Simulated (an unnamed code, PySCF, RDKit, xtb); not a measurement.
# AlSi2H4O: a search for the lowest isomer, part 2 of 2

Task: start from the formula AlSi2H4O (odd number of electrons), draw up candidate structures, narrow them down in stages, and characterise the one that lies lowest at 298.15 K.

xtb, the unnamed code and PySCF; isolated molecules. Earlier steps stand in the parts before.

## Step 11: c339b at MP2/def2-TZVPP

Input file input.yaml:

```yaml
crystal:
  periodic: [false, false, false]
  atoms:
    - symbol: Al
      position_ang: [0.257901, 3.246260, -0.585483]
    - symbol: O
      position_ang: [-0.871938, 2.918937, -1.891516]
    - symbol: Si
      position_ang: [0.756692, 0.746617, -0.536553]
    - symbol: Si
      position_ang: [-0.849604, 1.261569, -2.196293]
    - symbol: H
      position_ang: [2.100825, 0.273591, -0.993196]
    - symbol: H
      position_ang: [0.305269, -0.053417, 0.644589]
    - symbol: H
      position_ang: [-2.193303, 0.650093, -1.965720]
    - symbol: H
      position_ang: [-0.407487, 0.973873, -3.594305]
basis:
  gaussian:
    orbitals: def2-TZVPP
magnetization:
  spin_polarized: true
  initial_magnetization: 1
correlation:
  method: mp2
  frozen_orbitals: {O: 1, Al: 5, Si: 5, H: 0}
```

Started as:

```sh
$ dft run input.yaml --threads 2 --pin off --max-ram 4350MiB --events-out events.jsonl --progress --plain --runs-dir runs
```

The log of the run, cut to the lines that bear on the results:

```text
Warning: RAYON_NUM_THREADS=2 ignored (pool sized by the plan → 2); use --threads N
Functional definition: HF
  name "HF"
[...]
1249 factors; integrals over basis functions are off by at most 1.1e-3 eV
[...]
mean field -24410.93974386 eV, -897.0854892577 hartree, gradient 2.7e-6 eV, S^2 0.782581; 0 other end points of the search recorded, 0 dependent functions left out
16 core orbitals not correlated: weight in the atoms' cores, before any rotation towards them, 1.000 or more for the frozen orbitals, at most 0.000 for the correlated occupied ones
reference -24410.93974386 eV, -897.0854892577 hartree; 11, 10 occupied and 186, 187 virtual orbitals, 1249 factors
second order -14.37509147 eV of doubles, -0.00000000 eV of singles
Total energy: -24425.31483534 eV, -897.6137641256 hartree
```

Run time: 10 s. Hardware: 2 threads of Intel Xeon Platinum 8259CL at 2.50GHz (Skylake/Cascade Lake), shared host; peak memory 0.53 GiB.

## Step 12: c111a at CCSD(T)/def2-SVP

Input file input.yaml:

```yaml
crystal:
  periodic: [false, false, false]
  atoms:
    - {symbol: Al, position_ang: [0.071445, -0.298420, -2.072358]}
    - {symbol: O, position_ang: [1.084134, 0.537920, -0.919608]}
    - {symbol: Si, position_ang: [0.452108, 2.079860, -0.631672]}
    - {symbol: Si, position_ang: [-1.194137, 1.720984, -2.273815]}
    - {symbol: H, position_ang: [1.473600, 3.133217, -0.910280]}
    - {symbol: H, position_ang: [-0.008599, 2.227494, 0.783017]}
    - {symbol: H, position_ang: [-2.592105, 2.227270, -2.423611]}
    - {symbol: H, position_ang: [0.327723, -1.786057, -2.536050]}
basis:
  gaussian:
    orbitals: def2-SVP
magnetization:
  spin_polarized: true
  initial_magnetization: 1
correlation:
  method: ccsd_t
  frozen_orbitals: {O: 1, Al: 5, Si: 5, H: 0}
scf:
  omitted_lower_state_checks: [cluster_reference]
```

Started as:

```sh
$ dft run input.yaml --threads 2 --pin off --max-ram 4350MiB --events-out events.jsonl --progress --plain --runs-dir runs
```

The log of the run, cut to the lines that bear on the results:

```text
Warning: RAYON_NUM_THREADS=2 ignored (pool sized by the plan → 2); use --threads N
[... 2 set-up lines as earlier in the session ...]
[...]
825 factors; integrals over basis functions are off by at most 1.1e-3 eV
[...]
mean field -24400.14399095 eV, -896.6887526558 hartree, gradient 3.9e-6 eV, S^2 0.767604; 0 other end points of the search recorded, 0 dependent functions left out
16 core orbitals not correlated: weight in the atoms' cores, before any rotation towards them, 1.000 or more for the frozen orbitals, at most 0.000 for the correlated occupied ones
reference -24400.14399095 eV, -896.6887526558 hartree; 11, 10 occupied and 61, 62 virtual orbitals, 825 factors
second order -11.34109703 eV of doubles, -0.00000000 eV of singles
cycle   1  -11.99746067 eV  change   -6.6e-1 eV  update   1.1e-1
[...]
cycle  12  -12.55267619 eV  change   -1.7e-5 eV  update   1.8e-5
perturbative correction -0.38307479 eV, -0.0140777388 hartree
Total energy: -24413.07974193 eV, -897.1641327362 hartree
Checks for a lower state left out: cluster_reference
```

Run time: 11 s. Hardware: 2 threads of Intel Xeon Platinum 8259CL at 2.50GHz (Skylake/Cascade Lake), shared host; peak memory 0.47 GiB.

## Step 13: Putting it together

Energies in kcal/mol from c427; G adds the thermal terms to the CCSD(T)/def2-SVP + MP2/def2-TZVPP - MP2/def2-SVP energy. The columns left of the relaxed level are at the tight-binding geometries.

```tsv
label	SMILES	spin	GFN2-xTB	HF/STO-3G	r2SCAN-D4/def2-SVP	r2SCAN-D4/def2-SVP, relaxed	HF/def2-SVP	MP2/def2-SVP	CCSD(T)/def2-SVP + MP2/def2-TZVPP - MP2/def2-SVP	G	share at equilibrium	T1
c427	[Al][O][SiH2][SiH2]	doublet	0.0	0.0	0.0	0.0	0.0	0.0	0.0	0.0	84.4 %	0.016
c339b	[O]1[Al][SiH2][SiH2]1	doublet	1.6	-4.6	-4.1	-6.6	7.1	-1.2	-1.5	1.3	8.8 %	0.020
c272a	[Al][O][SiH][SiH3]	doublet	0.5	-5.5	0.2	0.8	2.6	1.8	1.3	1.5	6.8 %	0.018
c111a	[O]1[AlH][SiH][SiH2]1	doublet	-11.9	-4.6	0.6	-3.1	10.2	2.6	3.2	4.9	< 0.1 %	0.018
```

Lowest found: c427, `[Al][O][SiH2][SiH2]`, a doublet of point group C1. Bond lengths: Al1–O2 1.718 Å, O2–Si3 1.662 Å, Si3–Si4 2.337 Å, Si4–H5 1.497 Å, Si3–H6 1.496 Å, Si4–H7 1.497 Å, Si3–H8 1.499 Å. Angles: Al1–O2–Si3 178.0°, O2–Si3–Si4 109.3°, O2–Si3–H6 110.9°, O2–Si3–H8 109.3°, Si4–Si3–H6 108.2°, Si4–Si3–H8 111.5°, Si3–Si4–H5 115.7°, Si3–Si4–H7 115.5°, H6–Si3–H8 107.7°, H5–Si4–H7 110.2°.

```xyz
8

Al    0.3865    1.7717    2.9090
O    -0.0098    0.7333    1.5992
Si   -0.3566   -0.2404    0.2980
Si    0.4635    0.7528   -1.6518
H     0.4644   -0.1158   -2.8705
H     0.2915   -1.5808    0.4471
H    -0.1058    2.0984   -1.9768
H    -1.8374   -0.4571    0.2217
```

## Step 14: Density, orbitals and dipole (PBE0/def2-TZVPD)

Input file input.yaml:

```yaml
crystal:
  periodic: [false, false, false]
  atoms:
    - {symbol: Al, position_ang: [0.386528, 1.771661, 2.909032]}
    - {symbol: O, position_ang: [-0.009760, 0.733315, 1.599204]}
    - {symbol: Si, position_ang: [-0.356617, -0.240450, 0.298050]}
    - {symbol: Si, position_ang: [0.463540, 0.752844, -1.651809]}
    - {symbol: H, position_ang: [0.464402, -0.115820, -2.870464]}
    - {symbol: H, position_ang: [0.291494, -1.580755, 0.447139]}
    - {symbol: H, position_ang: [-0.105767, 2.098426, -1.976847]}
    - {symbol: H, position_ang: [-1.837441, -0.457120, 0.221665]}
basis:
  gaussian:
    orbitals: def2-TZVPD
magnetization:
  spin_polarized: true
  initial_magnetization: 1
hamiltonian:
  xc: {name: PBE0}
output: {forces: true, orbitals: {seedname: orbitals}}
```

Started as:

```sh
$ dft run input.yaml --threads 2 --pin off --max-ram 4350MiB --events-out events.jsonl --progress --plain --runs-dir runs
```

The log of the run, cut to the lines that bear on the results:

```text
Warning: RAYON_NUM_THREADS=2 ignored (pool sized by the plan → 2); use --threads N
Functional definition: PBE0
  name "PBE0"
[...]
1274 factors; their error is unknown
[...]
mean field -24454.72471374 eV, -898.6945572223 hartree, gradient 7.4e-5 eV, S^2 0.755060; 0 other end points of the search recorded, 0 dependent functions left out
[...]
reference -24454.72475362 eV, -898.6945586877 hartree; 27, 26 occupied and 178, 179 virtual orbitals, 1274 factors
[...]
Atom 3 at     0.463540     0.752844    -1.651809 Å, force    -0.004672     0.020312    -0.062295 eV/Å
Atom 4 at     0.464402    -0.115820    -2.870464 Å, force    -0.023889     0.072917     0.095668 eV/Å
Atom 5 at     0.291494    -1.580755     0.447139 Å, force    -0.046190     0.122659     0.006210 eV/Å
Atom 6 at    -0.105767     2.098426    -1.976847 Å, force     0.027105    -0.116598     0.007639 eV/Å
Atom 7 at    -1.837441    -0.457120     0.221665 Å, force     0.125570     0.024768     0.032629 eV/Å
Dipole moment:     0.000528     0.035962     0.119601 e Å
```

Run time: 11 s. Hardware: 2 threads of Intel Xeon Platinum 8259CL at 2.50GHz (Skylake/Cascade Lake), shared host; peak memory 0.7 GiB.

## Step 15: Frequencies after a tight-binding relaxation (GFN2-xTB)

Input file start.xyz:

```xyz
8
c427
Al     0.386528     1.771661     2.909032
O     -0.009760     0.733315     1.599204
Si    -0.356617    -0.240450     0.298050
Si     0.463540     0.752844    -1.651809
H      0.464402    -0.115820    -2.870464
H      0.291494    -1.580755     0.447139
H     -0.105767     2.098426    -1.976847
H     -1.837441    -0.457120     0.221665
```

Started as:

```sh
$ xtb start.xyz --gfn 2 --ohess tight --uhf 1
```

The log of the run, cut to the lines that bear on the results:

```text
[...]
         ::                     SUMMARY                     ::
         :::::::::::::::::::::::::::::::::::::::::::::::::::::
         :: total energy             -10.641772944027 Eh    ::
         :: gradient norm              0.000591195441 Eh/a0 ::
         :: HOMO-LUMO gap              2.263777213931 eV    ::
         ::.................................................::
         :: SCC energy               -10.711296921037 Eh    ::
         :: -> isotropic ES            0.043197457548 Eh    ::
         :: -> anisotropic ES         -0.002339320213 Eh    ::
         :: -> anisotropic XC         -0.002166798051 Eh    ::
         :: -> dispersion             -0.006884561166 Eh    ::
         :: repulsion energy           0.069523977010 Eh    ::
         :: add. restraining           0.000000000000 Eh    ::
         :: total charge               0.000000000000 e     ::
         :::::::::::::::::::::::::::::::::::::::::::::::::::::
[...]
          | TOTAL ENERGY              -10.641772944047 Eh   |
          | TOTAL ENTHALPY            -10.598414239960 Eh   |
          | TOTAL FREE ENERGY         -10.638314405001 Eh   |
          | GRADIENT NORM               0.000591216685 Eh/α |
[...]
```

## Step 16: Electronic excitations (TD-B3LYP/def2-SVPD)

Input file input.py:

```python
from pyscf import gto, dft, tdscf

mol = gto.Mole()
mol.atom = '''
Al   0.386528   1.771661   2.909032
O   -0.009760   0.733315   1.599204
Si  -0.356617  -0.240450   0.298050
Si   0.463540   0.752844  -1.651809
H    0.464402  -0.115820  -2.870464
H    0.291494  -1.580755   0.447139
H   -0.105767   2.098426  -1.976847
H   -1.837441  -0.457120   0.221665
'''
mol.spin = 1
mol.charge = 0
mol.max_memory = 3100
mol.basis = 'def2-svpd'
mol.verbose = 3
mol.build()

myscf = dft.UKS(mol, xc='b3lyp')
myscf = myscf.density_fit(auxbasis='def2-universal-jkfit')
myscf.max_cycle = 100
myscf.grids.level = 2
myscf.kernel()
if not myscf.converged:
    myscf = myscf.newton().run(myscf.mo_coeff, myscf.mo_occ)

e_final = myscf.e_tot
print('Final energy', e_final)

td = tdscf.TDA(myscf)
td.nstates = 5
td.kernel()
td.analyze()
roots = td.e * 27.211386
osc = td.oscillator_strength()
print('state   eV      nm      f')
for i, (w, f) in enumerate(zip(roots, osc), 1):
    print('%3d %9.4f %8.1f %9.5f' % (i, w, 1239.842 / w, f))
```

Started as:

```sh
$ OMP_NUM_THREADS=2 python input.py
```

The log of the run:

```text
WARN: HOMO -0.172160155140806 >= LUMO -0.172160155140806

converged SCF energy = -898.827753498272  <S^2> = 0.75295395  2S+1 = 2.0029518
Final energy -898.8277534982722
Excitation energies (eV)
[3.14903534 3.22438588 3.25356218 3.5785329  3.81500569]

** Excitation energies and oscillator strengths **
state   eV      nm      f
  1    3.1490    393.7   0.00181
  2    3.2244    384.5   0.00000
  3    3.2536    381.1   0.00137
  4    3.5785    346.5   0.00752
  5    3.8150    325.0   0.00466
```

The roots found:

```tsv
excited state	energy (eV)	strength
1	3.149	0.0018
2	3.224	0.0000
3	3.254	0.0014
4	3.579	0.0075
5	3.815	0.0047
```

## Step 17: The cation at the same geometry (PBE0/def2-TZVPD)

input.yaml: that of step 14 with these lines changed.

```diff
@@ -14,7 +14,4 @@
     orbitals: def2-TZVPD
-magnetization:
-  spin_polarized: true
-  initial_magnetization: 1
+total_charge: 1
 hamiltonian:
-  xc: {name: PBE0}
-output: {forces: true, orbitals: {seedname: orbitals}}
+  xc: pbe0
```

Started as:

```sh
$ dft run input.yaml --threads 2 --pin off --max-ram 4350MiB --events-out events.jsonl --progress --plain --runs-dir runs
```

The log of the run, cut to the lines that bear on the results:

```text
Warning: RAYON_NUM_THREADS=2 ignored (pool sized by the plan → 2); use --threads N
[... 2 set-up lines as earlier in the session ...]
[...]
1274 factors; their error is unknown
[...]
mean field -24446.70454900 eV, -898.3998216042 hartree, gradient 2.2e-5 eV, S^2 0.000000; 1 other end points of the search recorded, 0 dependent functions left out
reference -24446.70458632 eV, -898.3998229756 hartree; 26, 26 occupied and 179, 179 virtual orbitals, 1274 factors
Total energy: -24446.70458632 eV, -898.3998229756 hartree
```

Wall time 9.9 s (2 threads of Intel Xeon Platinum 8259CL at 2.50GHz (Skylake/Cascade Lake), shared host); peak memory 0.56 GiB.

Difference from the parent: 8.02 eV. Only this spin of the product was run; a higher spin can lie lower.

## Step 18: The anion at the same geometry (PBE0/def2-TZVPD)

Input file input.yaml:

```yaml
crystal:
  periodic: [false, false, false]
  atoms:
    - symbol: Al
      position_ang: [0.386528, 1.771661, 2.909032]
    - symbol: O
      position_ang: [-0.009760, 0.733315, 1.599204]
    - symbol: Si
      position_ang: [-0.356617, -0.240450, 0.298050]
    - symbol: Si
      position_ang: [0.463540, 0.752844, -1.651809]
    - symbol: H
      position_ang: [0.464402, -0.115820, -2.870464]
    - symbol: H
      position_ang: [0.291494, -1.580755, 0.447139]
    - symbol: H
      position_ang: [-0.105767, 2.098426, -1.976847]
    - symbol: H
      position_ang: [-1.837441, -0.457120, 0.221665]
basis:
  gaussian: {orbitals: def2-TZVPD}
magnetization: {spin_polarized: false, initial_magnetization: 0}
scf: {lower_state_search: off}
hamiltonian: {xc: {name: PBE0}}
total_charge: -1
```

Started as:

```sh
$ dft run input.yaml --threads 2 --pin off --max-ram 4350MiB --events-out events.jsonl --progress --plain --runs-dir runs
```

The log of the run, cut to the lines that bear on the results:

```text
Warning: RAYON_NUM_THREADS=2 ignored (pool sized by the plan → 2); use --threads N
[... 2 set-up lines as earlier in the session ...]
[...]
1274 factors; their error is unknown
[...]
mean field -24455.75339231 eV, -898.7323604624 hartree, gradient 7.9e-6 eV, S^2 0.000000; 0 other end points of the search recorded, 0 dependent functions left out
reference -24455.75343548 eV, -898.7323620489 hartree; 27, 27 occupied and 178, 178 virtual orbitals, 1274 factors
Total energy: -24455.75343548 eV, -898.7323620489 hartree
Checks for a lower state left out: stability, starts, cluster_reference, orbital_swaps, neighbouring_geometries, increment
```

Run time: 3.9 s. Hardware: 2 threads of Intel Xeon Platinum 8259CL at 2.50GHz (Skylake/Cascade Lake), shared host; peak memory 0.49 GiB.

Parent less the species with the added electron: 1.03 eV.

## Step 19: The quartet at the same geometry (PBE0/def2-TZVPD)

Input file input.yaml:

```yaml
crystal:
  periodic: [false, false, false]
  atoms:
    - {symbol: Al, position_ang: [0.386528, 1.771661, 2.909032]}
    - {symbol: O, position_ang: [-0.009760, 0.733315, 1.599204]}
    - {symbol: Si, position_ang: [-0.356617, -0.240450, 0.298050]}
    - {symbol: Si, position_ang: [0.463540, 0.752844, -1.651809]}
    - {symbol: H, position_ang: [0.464402, -0.115820, -2.870464]}
    - {symbol: H, position_ang: [0.291494, -1.580755, 0.447139]}
    - {symbol: H, position_ang: [-0.105767, 2.098426, -1.976847]}
    - {symbol: H, position_ang: [-1.837441, -0.457120, 0.221665]}
basis:
  gaussian:
    orbitals: def2-TZVPD
magnetization:
  spin_polarized: true
  initial_magnetization: 3
hamiltonian:
  xc: pbe0
```

Started as:

```sh
$ dft run input.yaml --threads 2 --pin off --max-ram 4350MiB --events-out events.jsonl --progress --plain --runs-dir runs
```

The log of the run, cut to the lines that bear on the results:

```text
Warning: RAYON_NUM_THREADS=2 ignored (pool sized by the plan → 2); use --threads N
[... 2 set-up lines as earlier in the session ...]
[...]
1274 factors; their error is unknown
[...]
mean field -24451.66192624 eV, -898.5820018575 hartree, gradient 2.5e-6 eV, S^2 3.756400; 3 other end points of the search recorded, 0 dependent functions left out
reference -24451.66196694 eV, -898.5820033534 hartree; 28, 25 occupied and 177, 180 virtual orbitals, 1274 factors
Total energy: -24451.66196694 eV, -898.5820033534 hartree
```

It took 65 s on 2 threads of Intel Xeon Platinum 8259CL at 2.50GHz (Skylake/Cascade Lake), shared host; peak memory 0.98 GiB.

It lies 3.06 eV above the doublet.

## Step 20: Stability of the SCF solution (PBE0/def2-SVP)

Input file job.py:

```python
# [Al][O][SiH2][SiH2]
from pyscf import gto, dft

system = gto.M(
    atom=[
    ('Al', (0.386528, 1.771661, 2.909032)),
    ('O', (-0.009760, 0.733315, 1.599204)),
    ('Si', (-0.356617, -0.240450, 0.298050)),
    ('Si', (0.463540, 0.752844, -1.651809)),
    ('H', (0.464402, -0.115820, -2.870464)),
    ('H', (0.291494, -1.580755, 0.447139)),
    ('H', (-0.105767, 2.098426, -1.976847)),
    ('H', (-1.837441, -0.457120, 0.221665)),
],
    verbose=3,
    max_memory=3100,
    basis='def2-svp',
    spin=1,
)

ks = dft.UKS(system)
ks.xc = 'pbe0'
ks = ks.density_fit(auxbasis='def2-universal-jkfit')
ks.grids.level = 3
ks.max_cycle = 100
ks.kernel()
if not ks.converged:
    ks = ks.newton().run(ks.mo_coeff, ks.mo_occ)

e_final = ks.e_tot
print(f'total energy: {e_final:.8f} hartree')
mo_i, mo_e, stable_i, stable_e = ks.stability(internal=True, external=True, return_status=True)
print('stable: internal', stable_i, 'external', stable_e)
```

Started as:

```sh
$ OMP_NUM_THREADS=2 python job.py
```

The log of the run:

```text
WARN: HOMO -0.173068128533592 >= LUMO -0.173068128533592

converged SCF energy = -898.309156299919  <S^2> = 0.75400067  2S+1 = 2.0039967
total energy: -898.30915630 hartree
<class 'pyscf.df.df_jk.DFUKS'> wavefunction is stable in the internal stability analysis
<class 'pyscf.df.df_jk.DFUKS'> wavefunction is stable in the real -> complex stability analysis
<class 'pyscf.df.df_jk.DFUKS'> wavefunction has an UHF/UKS -> GHF/GKS instability
stable: internal True external False
```

The stability test raises a flag; for an open shell a flag towards a general spinor solution can be the free rotation of the spin.

## Step 21: What came out

The summary covers parts 1 to 2.

```
                                                     quantity                                                                                 value
                                       lowest structure found                                                      [Al][O][SiH2][SiH2], doublet, C1
                                                next finalist                              [O]1[Al][SiH2][SiH2]1, doublet, 1.3 kcal/mol higher in G
                    share at equilibrium, among the finalists                                                                                84.4 %
                                                       funnel  109 starts, 67 minima at GFN2-xTB, 17 screening runs, 3 rescued, 6 relaxed, 4 ranked
harmonic wavenumbers, lowest and highest (r2SCAN-D4/def2-SVP)                                                                      55 and 2217 cm⁻¹
                          rotational constants, same geometry                                                         0.2702, 0.04861, 0.04209 cm⁻¹
                              dipole moment (PBE0/def2-TZVPD)                                                                                0.60 D
         HOMO energy (highest over α and β) (PBE0/def2-TZVPD)                                                                              -6.06 eV
          LUMO energy (lowest over α and β) (PBE0/def2-TZVPD)                                                                              -2.57 eV
                       lowest excitation (TD-B3LYP/def2-SVPD)                                                                   3.15 eV (f = 0.002)
           vertical ionisation energy (to the singlet cation)                                                                               8.02 eV
                                   vertical electron affinity                                                                               1.03 eV
                                vertical quartet less doublet                                                                              +3.06 eV
```

What this shows: The lowest structure found is `[Al][O][SiH2][SiH2]`. It came from a random start; the drawn patterns missed it. Its margin of 1.3 kcal/mol is inside the likely error of CCSD(T)/def2-SVP + MP2/def2-TZVPP - MP2/def2-SVP with harmonic terms (about 1.5 kcal/mol), so the order of the first two is not settled. The thermal terms turn the order: in electronic energy alone `[O]1[Al][SiH2][SiH2]1` is lowest. HF/def2-SVP already puts its bonding pattern lowest among the structures in one piece; GFN2-xTB favours the doublet [O]1[AlH3][Si][SiH]1 ‡ (c740c, not a finalist); HF/STO-3G favours the doublet [Al][O][SiH][SiH3] (c272b, not a finalist); r2SCAN-D4/def2-SVP, r2SCAN-D4/def2-SVP, relaxed and MP2/def2-SVP favour the doublet [O]1[Al][SiH2][SiH2]1. 13 minima inside the window were never screened. The stability test raises a flag; for an open shell a flag towards a general spinor solution can be the free rotation of the spin. The search is not exhaustive (a finite list of starts, one conformer a finalist), so a lower isomer can't be ruled out. Patterns outside the rules of the enumeration were met only by chance.

‡ marks the bonded skeleton alone, with all bonds drawn single: no Lewis structure was assigned that passes a check against the bond lengths.
